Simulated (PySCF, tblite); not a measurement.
**C₇H₄F₄O: geometry, infrared bands and NMR shifts**

What infrared bands and NMR shifts should C₇H₄F₄O (`FC1=CCC(C(F)=C(F)F)=CO1`) show?

The runs use tblite 0.8.0 and PySCF 2.14.0, with density-fitted response routines of our own; the level of theory stands in each step. All values are computed, except where a source is named. Atoms are numbered from 0 throughout.

### Step 1. Starting geometry

16 atoms, charge 0, multiplicity 1; geometry from: force field or distance geometry start.

Bonds of the start (Å): F0–C1 1.36, C1–C2 1.33, C2–C3 1.51, C3–C4 1.52, C4–C5 1.46, C5–F6 1.36, C5–C7 1.33, C7–F8 1.35, C7–F9 1.35, C4–C10 1.34, C10–O11 1.38, O11–C1 1.38, C2–H12 1.07, C3–H13 1.09, C3–H14 1.10, C10–H15 1.09.

### Step 2. Relaxing the molecule with GFN2-xTB

The job: settings as JSON, then the geometry in Å.

```
{"job": {"kind": "relax", "xc": "GFN2-xTB", "basis": "xTB"}, "charge": 0, "multiplicity": 1}
F      3.732700     0.949400    -0.031700
C      2.393200     0.714600     0.039400
C      1.910700    -0.346500    -0.608000
C      0.441700    -0.675000    -0.584400
C     -0.367200     0.275700     0.274700
C     -1.808000     0.094400     0.408600
F     -2.436900     1.011600     1.184000
C     -2.554900    -0.861000    -0.128700
F     -3.884500    -0.881900     0.112900
F     -2.036000    -1.825800    -0.917500
C      0.253800     1.297800     0.879700
O      1.605200     1.553300     0.808800
H      2.562500    -0.971100    -1.180300
H      0.072300    -0.677200    -1.609200
H      0.337700    -1.691300    -0.177700
H     -0.229800     2.042000     1.517900
```

The run is started by

```bash
$ OMP_NUM_THREADS=1 python probes_run.py task.json out
```

This one command runs all jobs of the session in turn.

Standard output:

```text
step      E/eV     max force
  0   -1087.33597    1.429
  1   -1087.42846    1.378
  2   -1087.53255    1.114
  3   -1087.59988    0.593
  4   -1087.61077    0.386
  5   -1087.61995    0.260
  6   -1087.62765    0.200
  7   -1087.63243    0.188
  8   -1087.63502    0.134
  9   -1087.63648    0.087
 10   -1087.63730    0.069
 11   -1087.63769    0.047
 12   -1087.63790    0.046
 13   -1087.63816    0.042
 14   -1087.63847    0.051
 15   -1087.63878    0.055
 16   -1087.63904    0.044
 17   -1087.63925    0.043
 18   -1087.63942    0.035
 19   -1087.63954    0.037
 20   -1087.63964    0.029
 21   -1087.63975    0.028
 22   -1087.63987    0.026
 23   -1087.63996    0.021
 24   -1087.64002    0.017
 25   -1087.64006    0.017
 26   -1087.64010    0.020
 27   -1087.64014    0.019
 28   -1087.64016    0.014
 29   -1087.64018    0.009
```

The steps of the relaxation:

```tsv
step	energy from step 0 (eV)	largest force (eV/Å)
0	0.0000	1.4285
1	-0.0925	1.3775
2	-0.1966	1.1138
3	-0.2639	0.5927
4	-0.2748	0.3858
5	-0.2840	0.2595
6	-0.2917	0.1996
7	-0.2965	0.1877
8	-0.2990	0.1342
9	-0.3005	0.0869
10	-0.3013	0.0688
11	-0.3017	0.0466
12	-0.3019	0.0457
13	-0.3022	0.0421
14	-0.3025	0.0513
15	-0.3028	0.0548
16	-0.3031	0.0439
17	-0.3033	0.0430
18	-0.3034	0.0351
19	-0.3036	0.0373
20	-0.3037	0.0295
21	-0.3038	0.0277
22	-0.3039	0.0256
23	-0.3040	0.0206
24	-0.3040	0.0171
25	-0.3041	0.0166
26	-0.3041	0.0202
27	-0.3042	0.0193
28	-0.3042	0.0139
29	-0.3042	0.0091
```

Distances of close pairs at the start and the end, largest changes first:

```tsv
bond	before (Å)	after (Å)	change (Å)
C1–O11	1.384	1.357	-0.027
C7–F8	1.352	1.324	-0.027
F0–C1	1.362	1.335	-0.027
C10–O11	1.377	1.351	-0.026
C7–F9	1.350	1.328	-0.022
C10–H15	1.093	1.080	-0.013
C1–C2	1.333	1.321	-0.013
C5–C7	1.326	1.338	+0.012
```

The final coordinates are the input of the step that follows.

### Step 3. Harmonic vibrations with GFN2-xTB

The job: settings as JSON, then the geometry in Å.

```
{"job": {"kind": "ir", "xc": "GFN2-xTB", "basis": "xTB"}, "charge": 0, "multiplicity": 1}
F      3.635698     1.056456     0.063889
C      2.349997     0.697473     0.050633
C      1.898125    -0.349583    -0.615114
C      0.440537    -0.715858    -0.600424
C     -0.320773     0.271379     0.254773
C     -1.750659     0.113782     0.415081
F     -2.365354     1.033885     1.190860
C     -2.543115    -0.829314    -0.108326
F     -3.850790    -0.901833     0.088929
F     -2.138595    -1.820449    -0.893725
C      0.295173     1.292671     0.869395
O      1.619023     1.556212     0.805716
H      2.578007    -0.960089    -1.182712
H      0.047923    -0.717503    -1.623397
H      0.317314    -1.732971    -0.212055
H     -0.220111     2.014688     1.485066
```

Standard output:

```text
mode    cm-1     km/mol
  1      41.6      0.05
  2      64.3      2.15
  3     124.4      2.71
  4     127.8      0.00
  5     220.0      1.38
  6     234.9      4.71
  7     269.2      3.96
  8     296.1      0.12
  9     330.0      6.25
 10     388.6      2.24
 11     392.4      2.55
 12     433.8     16.60
 13     496.4      5.82
 14     530.4      8.25
 15     532.6      3.19
 16     552.0     29.51
 17     563.7      6.05
 18     657.8      5.24
 19     789.8     21.25
 20     813.9      2.83
 21     827.9      4.21
 22     935.7    209.75
 23     969.8     67.24
 24     984.3      0.78
 25    1044.2     99.39
 26    1103.7    192.02
 27    1168.4      2.94
 28    1176.5      0.55
 29    1192.3    397.25
 30    1209.6    180.03
 31    1242.2    132.06
 32    1281.1     79.66
 33    1294.4      5.63
 34    1357.3      8.71
 35    1475.7      0.63
 36    1658.9    203.89
 37    1724.5    103.28
 38    1769.4    183.38
 39    2910.5     16.63
 40    2946.5     17.90
 41    3098.8      4.94
 42    3137.4      3.63
```

Which atoms move in the most intense modes:

```tsv
cm⁻¹	km/mol	atoms
936	209.8	O11 31 %, C2 21 %, C5 14 %
1104	192.0	C5 33 %, F6 18 %, C7 13 %, C4 11 %
1192	397.2	C1 27 %, O11 17 %
1210	180.0	C7 70 %, F9 13 %, F8 13 %
1242	132.1	H12 36 %, C1 27 %, H15 12 %
1659	203.9	C4 48 %, C10 45 %
1724	103.3	C7 53 %, C5 43 %
1769	183.4	C1 51 %, C2 42 %
```

### Step 4. NMR shieldings: PBE0/pcSseg-1

Same as in step 3 but for these lines:

```diff
@@ -1,2 +1,2 @@
-{"job": {"kind": "ir", "xc": "GFN2-xTB", "basis": "xTB"}, "charge": 0, "multiplicity": 1}
+{"job": {"kind": "nmr", "xc": "PBE0", "basis": "pcSseg-1"}, "charge": 0, "multiplicity": 1}
 F      3.635698     1.056456     0.063889
```

Level: GIAO PBE0/pcSseg-1 NMR shielding, non-relativistic, gas phase.

Standard output:

```text
coarse grid: 15512 points
cycle   1  E = -742.5599480190  dE =  2.403e+00  |g| = 9.493e-01  |ddm| = 4.103e+00
cycle   2  E = -742.3687742094  dE =  1.912e-01  |g| = 1.431e+00  |ddm| = 1.630e+00
cycle   3  E = -742.7145135762  dE = -3.457e-01  |g| = 1.263e-01  |ddm| = 1.077e+00
cycle   4  E = -742.7157931970  dE = -1.280e-03  |g| = 9.704e-02  |ddm| = 1.848e-01
cycle   5  E = -742.7179543874  dE = -2.161e-03  |g| = 1.779e-02  |ddm| = 9.710e-02
cycle   6  E = -742.7180116433  dE = -5.726e-05  |g| = 9.253e-03  |ddm| = 2.442e-02
cycle   7  E = -742.7180277058  dE = -1.606e-05  |g| = 1.349e-03  |ddm| = 7.870e-03
cycle   8  E = -742.7180281011  dE = -3.953e-07  |g| = 3.509e-04  |ddm| = 1.594e-03
final grid: 157568 points
cycle   9  E = -742.8251562100  dE = -5.200e-05  |g| = 1.165e-02  |ddm| = 3.857e-02
cycle  10  E = -742.8251144754  dE =  4.173e-05  |g| = 1.909e-02  |ddm| = 2.313e-02
cycle  11  E = -742.8251807822  dE = -6.631e-05  |g| = 2.225e-03  |ddm| = 1.587e-02
cycle  12  E = -742.8251819818  dE = -1.200e-06  |g| = 5.617e-04  |ddm| = 2.549e-03
cycle  13  E = -742.8251820486  dE = -6.677e-08  |g| = 1.797e-04  |ddm| = 6.092e-04
cycle  14  E = -742.8251820548  dE = -6.207e-09  |g| = 6.592e-05  |ddm| = 1.994e-04
cycle  15  E = -742.8251820558  dE = -9.768e-10  |g| = 1.690e-05  |ddm| = 7.060e-05
converged SCF energy = -742.8251820558

GIAO shielding tensors (ppm)
atom      isotropic    diamagn.    paramagn.     s11        s22        s33       span
  0 F      268.953     470.249    -201.296    210.704    271.267    324.888    114.184
  1 C       19.766     249.965    -230.199    -70.863     56.856     73.304    144.167
  2 C      108.566     258.164    -149.598     44.309    120.082    161.308    116.999
  3 C      161.079     243.115     -82.037    154.897    163.483    164.856      9.958
  4 C       79.024     266.549    -187.524    -12.134     91.309    157.899    170.033
  5 C       49.134     247.007    -197.873     18.337     42.654     86.411     68.074
  6 F      373.573     472.420     -98.846    315.150    378.903    426.666    111.516
  7 C       18.791     250.618    -231.828    -33.926     34.337     55.961     89.887
  8 F      269.657     467.493    -197.836    255.605    270.353    283.013     27.409
  9 F      292.577     476.673    -184.096    261.884    296.882    318.964     57.080
 10 C       42.909     248.819    -205.911    -44.372     67.046    106.052    150.424
 11 O      163.528     396.605    -233.077     73.964    134.240    282.381    208.418
 12 H       27.279      28.990      -1.712     23.726     28.576     29.533      5.807
 13 H       28.453      30.294      -1.841     23.156     28.522     33.680     10.524
 14 H       28.452      30.303      -1.851     23.140     28.532     33.683     10.542
 15 H       24.911      30.680      -5.769     20.786     24.852     29.095      8.309
```

Wall time 44 s (1 thread of Arm Neoverse V1, shared host); peak memory 1 GiB.

Shifts follow as δ = σ(reference) − σ, with reference shieldings (ppm) from runs at the same level and on the same kind of geometry: ¹H TMS 31.72, ¹³C TMS 186.9, ¹⁹F CFCl3 170.9, ¹⁷O H2O 336.1. The references are single molecules in the gas phase, so shifts against H2O, NH3 or PH3 are not on the usual liquid scales. Atoms listed in one row are averaged.

```tsv
atoms	environment	σ (ppm)	δ (ppm)	δ scaled to CDCl3
C7	fully substituted alkene carbon	18.8	168.1	162.2
C1	alkene carbon bearing oxygen	19.8	167.2	161.2
C10	alkene carbon bearing oxygen	42.9	144.0	138.6
C5	fully substituted alkene carbon	49.1	137.8	132.6
C4	β carbon of an enol-ether or enamine type C=C	79.0	107.9	103.4
C2	β carbon of an enol-ether or enamine type C=C	108.6	78.4	74.6
C3	allylic sp3 CH2	161.1	25.8	23.3
H15	hydrogen on an alkene carbon bearing oxygen	24.91	6.81	6.52
H12	hydrogen on a β carbon of an enol-ether or enamine type C=C	27.28	4.44	4.29
H13, H14	hydrogen on an allylic sp3 CH2	28.45	3.26	3.18
F0	vinylic fluorine	269.0	-98.0	–
F8	vinylic fluorine	269.7	-98.7	–
F9	vinylic fluorine	292.6	-121.6	–
F6	vinylic fluorine	373.6	-202.6	–
O11	ether oxygen	163.5	172.6	–
```


The run also stored atomic charges by several schemes (e):

```tsv
atoms	Mulliken	IAO	Hirshfeld	ESP fit
F0	-0.25	-0.25	-0.07	-0.19
C1	0.57	0.46	0.15	0.56
C2	-0.32	-0.27	-0.10	-0.66
C3	0.01	-0.26	-0.07	0.32
C4	-0.54	-0.08	-0.04	-0.19
C5	0.23	0.20	0.04	-0.11
F6	-0.27	-0.26	-0.07	-0.12
C7	0.56	0.50	0.15	0.43
F8	-0.23	-0.23	-0.06	-0.14
F9	-0.24	-0.24	-0.05	-0.18
C10	0.34	0.04	0.03	0.09
O11	-0.42	-0.28	-0.09	-0.29
```

Mayer bond orders: F0–C1 0.99, C1–C2 1.83, C2–C3 1.00, C3–C4 0.99, C4–C5 1.05, C5–F6 0.95, C5–C7 1.70, C7–F8 0.99, C7–F9 1.00, C4–C10 1.76, C10–O11 0.98, O11–C1 1.01.

Ring of atoms C1, C2, C3, C4, C10, O11: NICS(0) 0.8, NICS(1) 0.0, NICS(1)zz 6.1 ppm.

### Step 5. Summary of results

| quantity | value |
| --- | --- |
| strongest single infrared mode (GFN2-xTB) | 1192 cm⁻¹, 397 km/mol |
| zero-point energy (GFN2-xTB) | 60.6 kcal/mol |
| ¹³C shifts against TMS (PBE0/pcSseg-1) | 168.1, 167.2, 144.0, 137.8, 107.9, 78.4, 25.8 ppm |
| ¹H shifts against TMS (PBE0/pcSseg-1) | 6.81, 4.44, 3.26 ppm |
| ¹⁹F shifts against CFCl3 (PBE0/pcSseg-1) | -98.0, -98.7, -121.6, -202.6 ppm |
| ¹⁷O shifts against H2O (PBE0/pcSseg-1) | 172.6 ppm |

In words: Relaxing lowered the energy by 0.304 eV in 29 steps; the bonded pair that moved most is C1–O11 (with another pair as far), from 1.384 to 1.357 Å. No mode is imaginary among the 42: a minimum at this level. The strongest single mode, at 1192 cm⁻¹, is spread over many atoms; the largest shares are those of C1, O11. Unscaled tight-binding wavenumbers are off by several per cent, some by more. Its intensities can rank the bands wrongly. At PBE0/pcSseg-1: The widest tensor belongs to O11: span 208 ppm, with a paramagnetic part of -233 ppm.
